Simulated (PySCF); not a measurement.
# CH4ClFOSi (SMILES C[Si](O)(F)Cl) at 4 levels

Wanted: a comparison of 4 runs (HF/3-21G, PBE0/def2-SVP, wB97X/def2-SVPD, SVWN5/6-311+G**) of CH4ClFOSi. Input form: a Python script.

The results are computed with PySCF 2.14.0.

### 1 The system as given

The species is CH4ClFOSi (9 atoms), meant as a singlet with charge 0. As SMILES, `C[Si](O)(F)Cl`. The shape is that of a PBE0-D4/def2-TZVP optimisation. This is one conformer, not always the lowest.

Bond lengths: C1–Si2 1.834 Å, Si2–O3 1.623 Å, Si2–F4 1.591 Å, Si2–Cl5 2.049 Å, C1–H6 1.091 Å, C1–H7 1.091 Å, C1–H8 1.092 Å, O3–H9 0.958 Å. Some angles: C1–Si2–O3 109.4°, C1–Si2–F4 110.3°, C1–Si2–Cl5 112.0°, O3–Si2–F4 109.9°, O3–Si2–Cl5 110.0°, F4–Si2–Cl5 105.2°, Si2–C1–H6 110.4°, Si2–C1–H7 110.5°, Si2–C1–H8 110.0°, Si2–O3–H9 119.2°.

### 2 Energy and gradient at HF/3-21G (run 1)

The input, job.py:

```python
import pyscf.grad
from pyscf import gto

mol = gto.M(
    atom='''
C     -1.142400    -0.178600     0.512200
Si     0.561300     0.218400    -0.038000
O      1.048100    -0.886600    -1.122500
F      1.553300     0.230300     1.206200
Cl     0.689400     2.097500    -0.845100
H     -1.833600    -0.141900    -0.331500
H     -1.476300     0.534700     1.267700
H     -1.171800    -1.182300     0.942400
H      1.860700    -0.738000    -1.608600
''',
    charge=0,
    verbose=4,
    basis='3-21g',
    max_memory=1860,
)

calc0 = mol.RHF()
calc0.conv_tol = 1e-10
calc0.kernel()
if not calc0.converged:
    calc0 = calc0.newton().run(calc0.mo_coeff, calc0.mo_occ)

etot = calc0.e_tot
print(f'total energy: {etot:.8f} hartree')
grad = calc0.Gradients().kernel()
dip = calc0.dip_moment()
pop, q = calc0.mulliken_pop()
```

On the command line:

```console
$ OMP_NUM_THREADS=1 python job.py
```

The program printed:

```text
PySCF version 2.14.0

[... 63 lines left out ...]
converged SCF energy = -958.210929329943
total energy: -958.21092933 hartree
[... 11 lines left out ...]
Dipole moment(X, Y, Z, Debye): -0.65277, -1.48304, -0.38375
[... 32 lines left out ...]
pop of  3 F 1s            1.98477
pop of  3 F 2s            0.44016
pop of  3 F 3s            1.53992
pop of  3 F 2px           0.81742
pop of  3 F 2py           0.86037
pop of  3 F 2pz           0.78808
pop of  3 F 3px           1.01166
pop of  3 F 3py           1.05054
pop of  3 F 3pz           0.99422
pop of  4 Cl 1s           1.99858
pop of  4 Cl 2s           1.95867
pop of  4 Cl 3s           1.10456
pop of  4 Cl 4s           0.95253
pop of  4 Cl 2px          1.97060
pop of  4 Cl 2py          1.96576
pop of  4 Cl 2pz          1.96980
pop of  4 Cl 3px          1.06857
pop of  4 Cl 3py          0.93692
pop of  4 Cl 3pz          1.04515
pop of  4 Cl 4px          0.90314
pop of  4 Cl 4py          0.76047
pop of  4 Cl 4pz          0.88558
pop of  5 H 1s            0.45114
pop of  5 H 2s            0.29037
pop of  6 H 1s            0.45219
pop of  6 H 2s            0.29445
pop of  7 H 1s            0.44979
pop of  7 H 2s            0.28773
pop of  8 H 1s            0.40971
pop of  8 H 2s            0.15502
 ** Mulliken atomic charges  **
charge of    0C =     -1.16410
charge of    1Si =      1.82287
charge of    2O =     -0.86091
charge of    3F =     -0.48714
charge of    4Cl =     -0.52033
charge of    5H =      0.25849
charge of    6H =      0.25336
charge of    7H =      0.26249
charge of    8H =      0.43527
```

Wall time 1.9 s (1 thread of Arm Neoverse V2, shared host); peak memory 0.13 GiB.

### 3 Energy and gradient at PBE0/def2-SVP (run 2)

The input, job.py:

```python
import pyscf.grad
from pyscf import gto, dft

molecule = gto.M(
    atom=[
    ('C', (-1.142400, -0.178600, 0.512200)),
    ('Si', (0.561300, 0.218400, -0.038000)),
    ('O', (1.048100, -0.886600, -1.122500)),
    ('F', (1.553300, 0.230300, 1.206200)),
    ('Cl', (0.689400, 2.097500, -0.845100)),
    ('H', (-1.833600, -0.141900, -0.331500)),
    ('H', (-1.476300, 0.534700, 1.267700)),
    ('H', (-1.171800, -1.182300, 0.942400)),
    ('H', (1.860700, -0.738000, -1.608600)),
],
    charge=0,
    basis='def2-svp',
    max_memory=1860,
    verbose=4,
)

ks = dft.RKS(molecule, xc='pbe0')
ks.conv_tol = 1e-10
ks.grids.level = 5
ks.kernel()
if not ks.converged:
    ks = ks.newton().run(ks.mo_coeff, ks.mo_occ)

etot = ks.e_tot
print('E(%s) = %.9f' % ('PBE0', etot))
grad = ks.Gradients().kernel()
ks.analyze()
```

On the command line:

```console
$ OMP_NUM_THREADS=1 python job.py
```

The program printed:

```text
PySCF version 2.14.0

[... 97 lines left out ...]
Two-electron Coulomb Energy =          754.952771840095920
[... 10 lines left out ...]
MO #8   energy= -7.25893703389891  occ= 2
[... 8 lines left out ...]
MO #17  energy= -0.733457228867936 occ= 2
[... 8 lines left out ...]
MO #26  energy= -0.371450278202069 occ= 2
[... 8 lines left out ...]
MO #35  energy= 0.137322796174913  occ= 0
[... 8 lines left out ...]
MO #44  energy= 0.505231413121178  occ= 0
[... 8 lines left out ...]
MO #53  energy= 0.752474075279266  occ= 0
[... 8 lines left out ...]
MO #62  energy= 0.986990377328271  occ= 0
[... 8 lines left out ...]
MO #71  energy= 1.43780079237895   occ= 0
[... 8 lines left out ...]
MO #80  energy= 1.96507665787099   occ= 0
[... 8 lines left out ...]
MO #89  energy= 2.92344766570738   occ= 0
[... 8 lines left out ...]
MO #98  energy= 3.69309087752236   occ= 0
[... 71 lines left out ...]
pop of  4 Cl 3pz          1.86642
pop of  4 Cl 4px          0.00071
pop of  4 Cl 4py          0.00109
pop of  4 Cl 4pz          0.00046
pop of  4 Cl 3dxy         0.00209
pop of  4 Cl 3dyz         0.00463
pop of  4 Cl 3dz^2        0.00160
pop of  4 Cl 3dxz         0.00040
pop of  4 Cl 3dx2-y2      0.00478
pop of  5 H 1s            0.85598
pop of  5 H 2s            0.00777
pop of  5 H 2px           0.00059
pop of  5 H 2py           0.00004
pop of  5 H 2pz           0.00062
pop of  6 H 1s            0.85795
pop of  6 H 2s            0.00782
pop of  6 H 2px           0.00025
pop of  6 H 2py           0.00045
pop of  6 H 2pz           0.00055
pop of  7 H 1s            0.85657
pop of  7 H 2s            0.00784
pop of  7 H 2px           0.00013
pop of  7 H 2py           0.00091
pop of  7 H 2pz           0.00021
pop of  8 H 1s            0.64048
pop of  8 H 2s            0.01307
pop of  8 H 2px           0.00159
pop of  8 H 2py           0.00128
pop of  8 H 2pz           0.00158
 ** Mulliken atomic charges  **
charge of    0C =     -0.58494
charge of    1Si =      1.30231
charge of    2O =     -0.69621
charge of    3F =     -0.47044
charge of    4Cl =     -0.29503
charge of    5H =      0.13499
charge of    6H =      0.13298
charge of    7H =      0.13434
charge of    8H =      0.34200
Dipole moment(X, Y, Z, Debye): -0.47621, -0.82014, -0.64514
```

Wall time 40 s (1 thread of Arm Neoverse V2, shared host); peak memory 0.97 GiB.

### 4 Energy and gradient at wB97X/def2-SVPD (run 3)

The input, calc.py:

```python
from pyscf import gto, dft

molecule = gto.M(
    atom='''
C     -2.158823    -0.337505     0.967918
Si     1.060703     0.412716    -0.071810
O      1.980622    -1.675431    -2.121218
F      2.935312     0.435204     2.279388
Cl     1.302777     3.963701    -1.597008
H     -3.465002    -0.268152    -0.626444
H     -2.789803     1.010437     2.395606
H     -2.214381    -2.234223     1.780878
H      3.516213    -1.394618    -3.039813
''',
    unit='bohr',
    max_memory=1860,
    spin=0,
    verbose=3,
    charge=0,
    basis='def2-svpd',
)

mf = dft.RKS(molecule)
mf.xc = 'wb97x'
mf.conv_tol = 1e-10
mf.grids.level = 5
mf.kernel()
if not mf.converged:
    mf = mf.newton().run(mf.mo_coeff, mf.mo_occ)

etot = mf.e_tot
print('E(%s) = %.9f' % ('WB97X', etot))
grad = mf.nuc_grad_method().kernel()
mf.analyze()
```

On the command line:

```console
$ OMP_NUM_THREADS=1 python calc.py
```

The program printed:

```text
converged SCF energy = -965.026032254747
[... 15 lines left out ...]
MO #6   energy= -9.55725924381654  occ= 2
[... 12 lines left out ...]
MO #19  energy= -0.64047859710448  occ= 2
[... 12 lines left out ...]
MO #32  energy= 0.118829582347035  occ= 0
[... 12 lines left out ...]
MO #45  energy= 0.228061862161664  occ= 0
[... 12 lines left out ...]
MO #58  energy= 0.394693363613626  occ= 0
[... 12 lines left out ...]
MO #71  energy= 0.508096331072494  occ= 0
[... 12 lines left out ...]
MO #84  energy= 0.737537794360941  occ= 0
[... 12 lines left out ...]
MO #97  energy= 1.05112849895481   occ= 0
[... 12 lines left out ...]
MO #110 energy= 1.29201969930849   occ= 0
[... 12 lines left out ...]
MO #123 energy= 1.90255196624993   occ= 0
[... 12 lines left out ...]
MO #136 energy= 2.62003450752402   occ= 0
[... 12 lines left out ...]
MO #149 energy= 3.9527472473239    occ= 0
[... 10 lines left out ...]
Dipole moment(X, Y, Z, Debye): -0.67058, -0.80155, -0.55687
```

Run time: 2.1 min. Hardware: 1 thread of Arm Neoverse V2, shared host; peak memory 1.7 GiB.

### 5 Energy and forces at SVWN5/6-311+G(d,p) (run 4)

The input, calc.py:

```python
import pyscf.grad
from pyscf import gto, dft

molecule = gto.M(
    atom='''
C     -1.142400    -0.178600     0.512200
Si     0.561300     0.218400    -0.038000
O      1.048100    -0.886600    -1.122500
F      1.553300     0.230300     1.206200
Cl     0.689400     2.097500    -0.845100
H     -1.833600    -0.141900    -0.331500
H     -1.476300     0.534700     1.267700
H     -1.171800    -1.182300     0.942400
H      1.860700    -0.738000    -1.608600
''',
    verbose=4,
    basis='6-311+g**',
    max_memory=1860,
)

mf = dft.RKS(molecule)
mf.xc = 'svwn'
mf.grids.level = 5
mf.conv_tol = 1e-10
mf.kernel()
if not mf.converged:
    mf = mf.newton().run(mf.mo_coeff, mf.mo_occ)

energy = mf.e_tot
print('E(%s) = %.9f' % ('SVWN5', energy))
grad = mf.Gradients().kernel()
mf.analyze()
```

On the command line:

```console
$ OMP_NUM_THREADS=1 python calc.py
```

The program printed:

```text
PySCF version 2.14.0

[... 99 lines left out ...]
Nuclear Repulsion Energy =             314.042008187465512
[... 15 lines left out ...]
MO #10  energy= -5.09378282002621  occ= 2
[... 13 lines left out ...]
MO #24  energy= -0.380074197138661 occ= 2
[... 13 lines left out ...]
MO #38  energy= 0.0677008365645832 occ= 0
[... 13 lines left out ...]
MO #52  energy= 0.235798713032047  occ= 0
[... 13 lines left out ...]
MO #66  energy= 0.459667005653087  occ= 0
[... 13 lines left out ...]
MO #80  energy= 0.869415461934367  occ= 0
[... 13 lines left out ...]
MO #94  energy= 1.35414129381227   occ= 0
[... 13 lines left out ...]
MO #108 energy= 2.11237535051596   occ= 0
[... 13 lines left out ...]
MO #122 energy= 3.09785696180327   occ= 0
[... 13 lines left out ...]
MO #136 energy= 6.17361994903131   occ= 0
[... 13 lines left out ...]
MO #150 energy= 215.420046194702   occ= 0
[... 123 lines left out ...]
pop of  4 Cl 3dxy         0.00167
pop of  4 Cl 3dyz         0.00387
pop of  4 Cl 3dz^2        0.00130
pop of  4 Cl 3dxz         0.00032
pop of  4 Cl 3dx2-y2      0.00409
pop of  5 H 1s            0.82750
pop of  5 H 2s            0.00411
pop of  5 H 3s            0.00236
pop of  5 H 2px           0.00035
pop of  5 H 2py           0.00005
pop of  5 H 2pz           0.00033
pop of  6 H 1s            0.82977
pop of  6 H 2s            0.00423
pop of  6 H 3s            0.00233
pop of  6 H 2px           0.00019
pop of  6 H 2py           0.00024
pop of  6 H 2pz           0.00030
pop of  7 H 1s            0.82787
pop of  7 H 2s            0.00426
pop of  7 H 3s            0.00237
pop of  7 H 2px           0.00013
pop of  7 H 2py           0.00046
pop of  7 H 2pz           0.00013
pop of  8 H 1s            0.61500
pop of  8 H 2s            0.00682
pop of  8 H 3s            0.00641
pop of  8 H 2px           0.00141
pop of  8 H 2py           0.00191
pop of  8 H 2pz           0.00177
 ** Mulliken atomic charges  **
charge of    0C =     -0.65955
charge of    1Si =      1.25780
charge of    2O =     -0.71091
charge of    3F =     -0.47235
charge of    4Cl =     -0.27471
charge of    5H =      0.16531
charge of    6H =      0.16295
charge of    7H =      0.16478
charge of    8H =      0.36669
Dipole moment(X, Y, Z, Debye): -0.69256, -0.79453, -0.60335
```

Run time: 55 s. Hardware: 1 thread of Arm Neoverse V2, shared host; peak memory 1.1 GiB.

### 6 The series

| run | level | integration grid | energy (Eh) | dipole moment (D) | HOMO energy (eV) | LUMO energy (eV) | wall time |
| --- | --- | --- | --- | --- | --- | --- | --- |
| 1 | HF/3-21G | – | -958.210929 | 1.67 | -12.87 | 5.26 | 1.9 s |
| 2 | PBE0/def2-SVP | 5 | -964.555089 | 1.15 | -9.10 | 1.28 | 40 s |
| 3 | wB97X/def2-SVPD | 5 | -965.026032 | 1.18 | -11.84 | 1.88 | 2.1 min |
| 4 | SVWN5/6-311+G** | 5 | -961.372717 | 1.21 | -8.03 | -1.00 | 55 s |

### 7 Summary of results

| quantity | value |
| --- | --- |
| run 4: total energy | -961.37272 Eh |
| run 4: dipole moment | 1.21 D |
| run 4: HOMO energy | -8.03 eV |
| run 4: LUMO energy | -1.00 eV |
| run 4: HOMO–LUMO gap | 7.03 eV |
| run 4: largest force on an atom | 0.897 eV/Å |

In words: The dipole moment (its size) runs from 1.15 D (PBE0/def2-SVP) to 1.67 D (HF/3-21G). The two ends differ in method and basis. The HOMO–LUMO gap runs from 7.03 eV (SVWN5/6-311+G**) to 18.13 eV (HF/3-21G). Totals of different functionals can't be ranked against each other. All runs together took 3.7 min, the longest 2.1 min.
